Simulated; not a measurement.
**Be2TeO (ordered alloy on zincblende lattice): Wannier runs under varied settings**

Aim: run 3 Wannier inputs for Be2TeO (ordered alloy on zincblende lattice) as typed, and read from each log whether it ends well.

Computed with an electronic-structure code (plane waves, PAW; the settings change from run to run, as each input shows, unless a step's input says otherwise).

2 further runs of the same task are left out: 2 that didn't finish. Runs told in other sessions of the task aren't counted.

## 1. The starting structure

It takes space group P-4m2 (No. 115, tetragonal). The conventional cell has a = 3.440 Å, b = 3.440 Å, c = 4.598 Å, α = 90.00°, β = 90.00°, γ = 90.00°. Around O (site symmetry -4m2) lie 4 Be at 1.85 Å. Be (site symmetry 2mm) has 2 O at 1.85 Å and 2 Te at 2.35 Å in its first shell of neighbours. Te (site symmetry -4m2) is surrounded by 4 Be at 2.35 Å.

Structure file:

```xyz
4
Lattice="3.4403 0.0000 0.0000 0.0000 3.4403 0.0000 0.0000 0.0000 4.5980" Properties=species:S:1:pos:R:3 pbc="T T T"
O     0.0000    0.0000    0.0000
Be    0.0000    1.7202    3.9055
Te    1.7202    1.7202    2.2990
Be    1.7202    0.0000    0.6925
```

Cell and atoms come from an earlier r2SCAN relaxation. No run includes spin-orbit coupling, which matters for Te.

## 2. Run 1

input.yaml

```yaml
crystal:
  lattice:
    - [3.4403065773, 0.0, 0.0]
    - [0.0, 3.4403065773, 0.0]
    - [0.0, 0.0, 4.5979563949]
  atoms:
    - { symbol: O, position: [0.0, 0.0, 0.0] }
    - { symbol: Be, position: [0.0, 0.5, 0.8493907039] }
    - { symbol: Te, position: [0.5, 0.5, 0.5] }
    - { symbol: Be, position: [0.5, 0.0, 0.1506092961] }
kpoints:
  mp_grid: { grid: [6, 6, 4] }
  band_path:
    path:
      - [[0.0, 0.0, 0.0], [3.933150871046e-52, 0.5, -1.418431532314e-68], [0.5, 0.5, 1.497273120225e-33], [0.0, 0.0, 0.0], [-1.870383253351e-50, 7.841642619781e-85, 0.5], [-1.870383253351e-50, 0.5, 0.5], [0.5, 0.5, 0.5], [-1.870383253351e-50, 7.841642619781e-85, 0.5]]
      - [[3.933150871046e-52, 0.5, -1.418431532314e-68], [-1.870383253351e-50, 0.5, 0.5]]
      - [[0.5, 0.5, 1.497273120225e-33], [0.5, 0.5, 0.5]]
    npoints: 10
hamiltonian:
  xc: pbe
scf:
  occupations: { method: fermi_dirac, width: 0.02 }
  n_extra_bands: 6
output:
  forces: false
  stress: false
  eigenvalues: true
  wannier:
    kmesh: [1, 1, 1]
    projections:
      - { species: O, l: s, shell: 2 }
      - { species: O, l: p, shell: 2 }
      - { species: Te, l: s, shell: 5 }
      - { species: Te, l: p, shell: 5 }
    minimise: true
    write_hr: true
    conv_tol: 1.0e-08
    max_iter: 1000
```

On the command line:

```sh
> dft run input.yaml --threads 4 --pin off --max-ram 3686MiB --backend cpu --events-out ev --progress --plain --runs-dir out
```

Output:

```text
Warning: RAYON_NUM_THREADS=4 ignored (pool sized by the plan → 4); use --threads N
scf.n_extra_bands = 6 over 13 filled bands (N_el = 26.0): the run solves 19 bands
Engine: dft, aarch64-unknown-linux-gnu
Pseudopotentials: kind: paw
Pseudopotential: O, paw, valence charge 6, recommended cutoff 420 eV (normal), O.paw
Pseudopotential: Be, paw, valence charge 2, recommended cutoff 420 eV (normal), Be.paw
Pseudopotential: Te, paw, valence charge 16, recommended cutoff 420 eV (normal), Te.paw
Functional definition: PBE
  parameter kappa = 0.804
  parameter beta = 0.06672455060314922
  exchange = pbe_x(kappa = kappa, mu = beta*pi^2/3)
  correlation = pbe_c(beta = beta)
Crystal: 4 atoms, lattice volume = 54.420 Å³
Basis set: ecut = 420 eV, 1051 PW (Γ)
Bands: 19, of which v1, the nominal top of the filled ones, is band 13 counted from 1 (12 counted from 0)
Symmetry: 8 space group operations
Space group: P-4m2 (ITA 115), of the structure as read, at distance tolerance 3.8e-5 Å
k-points: 30 of 144 (time reversal used)
Non-local potential: O, projectors of the file, l = 0: 2, l = 1: 2, l = 2: 1
Non-local potential: Be, projectors of the file, l = 0: 2, l = 1: 2, l = 2: 1
Non-local potential: Te, projectors of the file, l = 0: 2, l = 1: 2, l = 2: 2, l = 3: 2
PAW form: soft (Blöchl's): semilocal exchange-correlation on the pseudo side does not see the compensation charge
PAW one-centre angular grid: O, 110 points (default); XC on 64 Gauss nodes
PAW one-centre angular grid: Be, 110 points (default); XC on 64 Gauss nodes
PAW one-centre angular grid: Te, 590 points (default); XC on 64 Gauss nodes
Initial density: superposition of atomic densities (neutral atoms: chi_scale 0, normalization atom), corrected by the library's trained network
Initial wavefunctions: pseudopotential atomic-orbital guess
Functional: x = pbe(κ = 0.804, μ = 0.2195149727645171), c = pbe(β = 0.06672455060314922)
SCF iter   1: F=—  HF=-7733.862822 eV  |F-HF|=—  |Δ(HF+E_count)|=         —  Δρ=2.32e-3  dr2=2.23e-3  ethr=1.77e-3  ⟨swp⟩=6.0  Hψ=3222  notcnv=0
preconditioner: auto → none  [insulator: Δε(μ)=0.252 eV  Ē_g=12.483 eV  σ=0.020 eV  W_gap=0.55  n_scr=14 (ndim 8)  ℏωp=20.1 eV  f_vac=0.000  D(μ)=1.28/eV (n_scr^D=6)  ε∞_Penn≈3.6]
SCF iter   2: F=—  HF=-7733.862815 eV  |F-HF|=—  |Δ(HF+E_count)|=   6.56e-6  Δρ=1.07e-3  dr2=5.27e-4  ethr=8.56e-6  ⟨swp⟩=2.4  Hψ=1301  notcnv=0  defer=37
SCF iter   3: F=—  HF=-7733.862994 eV  |F-HF|=—  |Δ(HF+E_count)|=   1.79e-4  Δρ=3.74e-4  dr2=7.97e-5  ethr=2.03e-6  ⟨swp⟩=2.4  Hψ=1010  notcnv=0  defer=37
SCF iter   4: F=—  HF=-7733.862991 eV  |F-HF|=—  |Δ(HF+E_count)|=   2.39e-6  Δρ=1.11e-4  dr2=6.81e-6  ethr=3.07e-7  ⟨swp⟩=2.5  Hψ=834  notcnv=0  defer=37
iter 5 did not close the SCF: its close was put off for the readings that it lacked (scf_convergence_deferred on its scf_iter line)
SCF iter   5: F=-7733.862992 eV  HF=-7733.862992 eV  |F-HF|=1.01e-8  |Δ(HF+E_count)|=   4.94e-7  Δρ=1.01e-5  dr2=5.59e-8  ethr=2.62e-8  ⟨swp⟩=2.0  Hψ=917  notcnv=0  defer=37
SCF iter   6: F=-7733.862992 eV  HF=-7733.862992 eV  |F-HF|=1.89e-9  |Δ(HF+E_count)|=   2.63e-8  Δρ=2.64e-6  dr2=2.06e-9  ethr=2.15e-10  ⟨swp⟩=4.9  Hψ=1960  notcnv=0
SCF 1 converged in 6 iterations: F = -7733.862992 eV  dr2 = 2.06e-9
NSCF: frozen V_eff on 93 k-points
NSCF: frozen V_eff on 1 k-points
NSCF: frozen V_eff on 1 k-points
SCF converged after 6 iterations
Free energy (F): -7733.862992 eV
Harris-Foulkes:  -7733.862992 eV  (|F-HF|=1.89e-9)
Internal energy: -7733.861458 eV  (E = F + TS)
E sigma→0 (E₀):  -7733.862225 eV
Entropy (-TS):   -0.001534 eV (-0.384 meV/atom)
Fermi energy:    9.518604 eV
--- Per-component energies (eV) ---
  E_band       = -237.590813
  E_kinetic    = 395.273290
  E_local      = -1579.662521  (includes V_loc(G=0)·N_el)
  E_nonlocal   = -253.359378
  E_hartree    = 929.446057
  E_xc         = -237.295794
  E_vxc        = -239.675930  (∫ρ·V_xc dr)
  E_paw        = -4939.669540  (= ΣΔE_a)
  E_vpaw       = -419.061318  (= ΣTr[D̂ρ^β])
  E_aug_tail   = 0.002229  (compensation charges beyond the density's cutoff)
  E_ewald      = -2048.595801
  E_smearing   = -0.001534  (= −TS)
  E_closure    = 0.000000  (closes the sum)
  Σ components = -7733.862992   (vs F -7733.862992, Δ=0.00e0)
--- Band table (eV; the first three rows and the last of 30) ---
  k-point 0: bands = ["-27.2429", "-27.2345", "-27.2345", "-27.2057", "-27.1664", "-10.1609", "-3.3827", "2.9808", "3.5332", "3.5332", "7.5129", "8.8204", "9.3101", "9.3101", "13.1915", "14.9259", "15.3704", "15.3704", "16.2242"]
  k-point 1: bands = ["-27.2424", "-27.2346", "-27.2346", "-27.2057", "-27.1664", "-10.1365", "-3.4965", "3.2521", "3.6067", "3.6067", "6.2469", "9.0914", "9.0914", "10.3344", "13.5917", "15.2085", "15.2085", "15.3559", "15.6589"]
  k-point 2: bands = ["-27.2420", "-27.2347", "-27.2347", "-27.2057", "-27.1664", "-10.1116", "-3.6076", "3.6498", "3.6845", "3.6845", "5.3723", "8.8738", "8.8738", "11.3031", "15.0371", "15.1029", "15.1029", "15.1096", "15.5398"]
  k-point 29: bands = ["-27.2418", "-27.2418", "-27.2278", "-27.1807", "-27.1619", "-9.8984", "-0.9586", "2.8614", "2.8614", "4.3353", "4.4468", "4.4898", "4.4898", "13.4292", "13.9083", "13.9083", "15.7965", "16.4097", "17.5793"]
Wannier search: line search 1 of at most 1000: gauge-dependent spread (as the search counts it) 1.5939533 Å², largest recent change 2.6e-3 Å² and fall left 7.1e-9 Å² against conv_tol 1.0e-8 Å², 0 stops escaped
```

It took 2.2 s on 4 threads of Arm Neoverse V2, shared host; peak memory 0.34 GiB.

wannier.win names the bands that the functions span: combinations of 6-14 (counted from 1; 13 are filled by count, though the bands overlap). Combinations are drawn from entangled bands, so such a model needn't follow any one band.

The head of wannier.spreads.toml:

```toml
omega_i_ang2 = 4.008636451297674
omega_d_ang2 = 0.00000000000000000000000000000066740024306122565
omega_od_ang2 = 0.6546471506031993
omega_total_ang2 = 4.663283601900873
least_projectability = 0.9046462763210525
b_vectors_match_mmn = true
n_iter = 36
converged = true
rejected_fitted_steps = 1
```

The functions (centres in Å, on-site energies from the highest level of the last filled band):

```csv
n,x,y,z,spread (Å²),on-site (eV),nearest atoms,distance (Å)
1,-0.325,0.000,0.217,0.396,-8.908,O1,0.39
2,0.000,0.325,-0.217,0.396,-8.908,O1,0.39
3,0.325,0.000,0.217,0.396,-8.908,O1,0.39
4,0.000,-0.325,-0.217,0.396,-8.908,O1,0.39
5,2.430,1.720,2.849,0.770,-4.965,Te3,0.90
6,1.720,1.011,1.749,0.770,-4.965,Te3,0.90
7,1.011,1.720,2.849,0.770,-4.965,Te3,0.90
8,1.720,2.430,1.749,0.770,-4.965,Te3,0.90
```

Along the path each interpolated band stays within 0.09, 2.60, 1.14, 1.14, 1.28, 0.97, 4.14, 4.08 eV of the nearest computed level, from the lowest band up.

Misses of an eV or more mean that the model does not follow those bands.

**Diagnosis.** No error, yet the numbers are spoiled by the input. The Wannier mesh is a single point. Cure: use at least a few divisions an axis.

## 3. Run 2

input.yaml, as its differences from that of step 2:

```diff
@@ -28,3 +28,3 @@
   wannier:
-    kmesh: [1, 1, 1]
+    kmesh: [6, 6, 4]
     projections:
@@ -34,2 +34,3 @@
       - { species: Te, l: p, shell: 5 }
+      - { species: Be, l: s, shell: 2 }
     minimise: true
```

On the command line:

```sh
> dft run input.yaml --threads 4 --pin off --max-ram 3686MiB --backend cpu --events-out ev --progress --plain --runs-dir out
```

Output, cut to the lines that bear on the results:

```text
Warning: RAYON_NUM_THREADS=4 ignored (pool sized by the plan → 4); use --threads N
scf.n_extra_bands = 6 over 13 filled bands (N_el = 26.0): the run solves 19 bands
[...]
[... 5 set-up lines as earlier in the session ...]
[...]
Crystal: 4 atoms, lattice volume = 54.420 Å³
Basis set: ecut = 420 eV, 1051 PW (Γ)
Bands: 19, of which v1, the nominal top of the filled ones, is band 13 counted from 1 (12 counted from 0)
[... 2 set-up lines as earlier in the session ...]
k-points: 30 of 144 (time reversal used)
[...]
NSCF: frozen V_eff on 33 k-points
the Wannier pass solved 33 of the 144 points of its mesh, and has the states at the others by symmetry: states obtained by the crystal's operations at points that were solved too leave a residual of 3.66e-13 eV (read by the count's bands and the next), within 6.67e-6 eV
SCF converged after 6 iterations
Free energy (F): -7733.862992 eV
[...]
E sigma→0 (E₀):  -7733.862225 eV
Entropy (-TS):   -0.001534 eV (-0.384 meV/atom)
Fermi energy:    9.518604 eV
[...]
--- Band table (eV; the first three rows and the last of 30) ---
  k-point 0: bands = ["-27.2429", "-27.2345", "-27.2345", "-27.2057", "-27.1664", "-10.1609", "-3.3827", "2.9808", "3.5332", "3.5332", "7.5129", "8.8204", "9.3101", "9.3101", "13.1915", "14.9259", "15.3704", "15.3704", "16.2242"]
[...]
Wannier search: line search 1 of at most 1000: gauge-dependent spread (as the search counts it) 5.5791214 Å², largest recent change 1.2e0 Å² and fall left 1.0e-2 Å² against conv_tol 1.0e-8 Å², 0 stops escaped
```

It took 4.1 s on 4 threads of Arm Neoverse V2, shared host; peak memory 0.36 GiB.

wannier.win names the bands that the functions span: 6-7, combinations of 8-20 (counted from 1; 13 are filled by count, though the bands overlap). Combinations are drawn from entangled bands, so such a model needn't follow any one band.

The head of wannier.spreads.toml:

```toml
omega_i_ang2 = 20.21199622530508
omega_d_ang2 = 0.08657636552130911
omega_od_ang2 = 3.2575103931672955
omega_total_ang2 = 23.556082983993683
least_projectability = 0.5570519144955483
b_vectors_match_mmn = true
n_iter = 29
converged = true
rejected_fitted_steps = 0
```

The functions (centres in Å, on-site energies from the highest level of the last filled band):

```csv
n,x,y,z,spread (Å²),on-site (eV),nearest atoms,distance (Å)
1,0.000,-0.300,-0.208,0.750,-8.907,O1,0.37
2,-0.300,0.000,0.208,0.750,-8.907,O1,0.37
3,0.300,0.000,0.208,0.750,-8.907,O1,0.37
4,0.000,0.300,-0.208,0.750,-8.907,O1,0.37
5,2.279,1.720,2.723,2.125,-5.412,Te3,0.70
6,1.720,1.161,1.875,2.125,-5.412,Te3,0.70
7,1.161,1.720,2.723,2.125,-5.412,Te3,0.70
8,1.720,2.279,1.875,2.125,-5.412,Te3,0.70
9,0.000,1.720,4.081,6.026,2.267,Be2,0.18
10,1.720,0.000,0.517,6.026,2.267,Be4,0.18
```

Along the path each interpolated band stays within 0.00, 0.01, 0.08, 0.08, 0.02, 0.12, 0.12, 0.29, 1.82, 1.75 eV of the nearest computed level, from the lowest band up.

Misses of an eV or more mean that the model does not follow those bands.

## 4. Run 3

input.yaml, as its differences from that of step 3:

```diff
@@ -28,3 +28,3 @@
   wannier:
-    kmesh: [6, 6, 4]
+    kmesh: [3, 3, 3]
     projections:
@@ -34,3 +34,2 @@
       - { species: Te, l: p, shell: 5 }
-      - { species: Be, l: s, shell: 2 }
     minimise: true
```

On the command line:

```sh
> dft run input.yaml --threads 4 --pin off --max-ram 3686MiB --backend cpu --events-out ev --progress --plain --runs-dir out
```

Output, cut to the lines that bear on the results:

```text
Warning: RAYON_NUM_THREADS=4 ignored (pool sized by the plan → 4); use --threads N
scf.n_extra_bands = 6 over 13 filled bands (N_el = 26.0): the run solves 19 bands
[...]
[... 5 set-up lines as earlier in the session ...]
[...]
Crystal: 4 atoms, lattice volume = 54.420 Å³
Basis set: ecut = 420 eV, 1051 PW (Γ)
Bands: 19, of which v1, the nominal top of the filled ones, is band 13 counted from 1 (12 counted from 0)
[... 2 set-up lines as earlier in the session ...]
k-points: 30 of 144 (time reversal used)
[...]
NSCF: frozen V_eff on 9 k-points
the Wannier pass solved 9 of the 27 points of its mesh, and has the states at the others by symmetry: states obtained by the crystal's operations at points that were solved too leave a residual of 2.58e-13 eV (read by the count's bands and the next), within 8.33e-6 eV
SCF converged after 6 iterations
Free energy (F): -7733.862992 eV
[...]
E sigma→0 (E₀):  -7733.862225 eV
Entropy (-TS):   -0.001534 eV (-0.384 meV/atom)
Fermi energy:    9.518604 eV
[...]
--- Band table (eV; the first three rows and the last of 30) ---
  k-point 0: bands = ["-27.2429", "-27.2345", "-27.2345", "-27.2057", "-27.1664", "-10.1609", "-3.3827", "2.9808", "3.5332", "3.5332", "7.5129", "8.8204", "9.3101", "9.3101", "13.1915", "14.9259", "15.3704", "15.3704", "16.2242"]
[...]
Wannier search: line search 1 of at most 1000: gauge-dependent spread (as the search counts it) 3.7048717 Å², largest recent change 2.6e-1 Å² and fall left 3.5e-3 Å² against conv_tol 1.0e-8 Å², 0 stops escaped
```

It took 2.6 s on 4 threads of Arm Neoverse V2, shared host; peak memory 0.34 GiB.

wannier.win names the bands that the functions span: 6-7, combinations of 8-14 (counted from 1; 13 are filled by count, though the bands overlap). Combinations are drawn from entangled bands, so such a model needn't follow any one band.

The head of wannier.spreads.toml:

```toml
omega_i_ang2 = 7.828109204425999
omega_d_ang2 = 0.00412952110576775
omega_od_ang2 = 1.3242957383003509
omega_total_ang2 = 9.156534463832118
least_projectability = 0.8623073932205744
b_vectors_match_mmn = true
n_iter = 28
converged = true
rejected_fitted_steps = 2
```

The functions (centres in Å, on-site energies from the highest level of the last filled band):

```csv
n,x,y,z,spread (Å²),on-site (eV),nearest atoms,distance (Å)
1,0.326,0.000,0.211,0.734,-9.325,O1,0.39
2,0.000,0.326,-0.211,0.734,-9.325,O1,0.39
3,-0.326,0.000,0.211,0.734,-9.325,O1,0.39
4,0.000,-0.326,-0.211,0.734,-9.325,O1,0.39
5,2.355,1.720,2.804,1.555,-5.848,Te3,0.81
6,1.720,1.085,1.794,1.555,-5.848,Te3,0.81
7,1.085,1.720,2.804,1.555,-5.848,Te3,0.81
8,1.720,2.355,1.794,1.555,-5.848,Te3,0.81
```

Along the path each interpolated band stays within 0.00, 0.09, 0.18, 0.35, 0.32, 0.39, 0.53, 0.44 eV of the nearest computed level, from the lowest band up.

## 5. Summary

| run | settings | ended | result | fault | time |
| --- | --- | --- | --- | --- | --- |
| 1 | PBE, 8 functions, 1×1×1 | converged | spread 4.66 Å² | the Wannier mesh is a single point | 2.2 s |
| 2 | PBE, 10 functions, 6×6×4 | converged | spread 23.56 Å² |  | 4.1 s |
| 3 | PBE, 8 functions, 3×3×3 | converged | spread 9.16 Å² |  | 2.6 s |

3 converged. Over the sound inputs the mean spread of a function spans 1.14 to 2.36 Å². These values shouldn't be quoted for the material: the settings weren't chosen for accuracy.
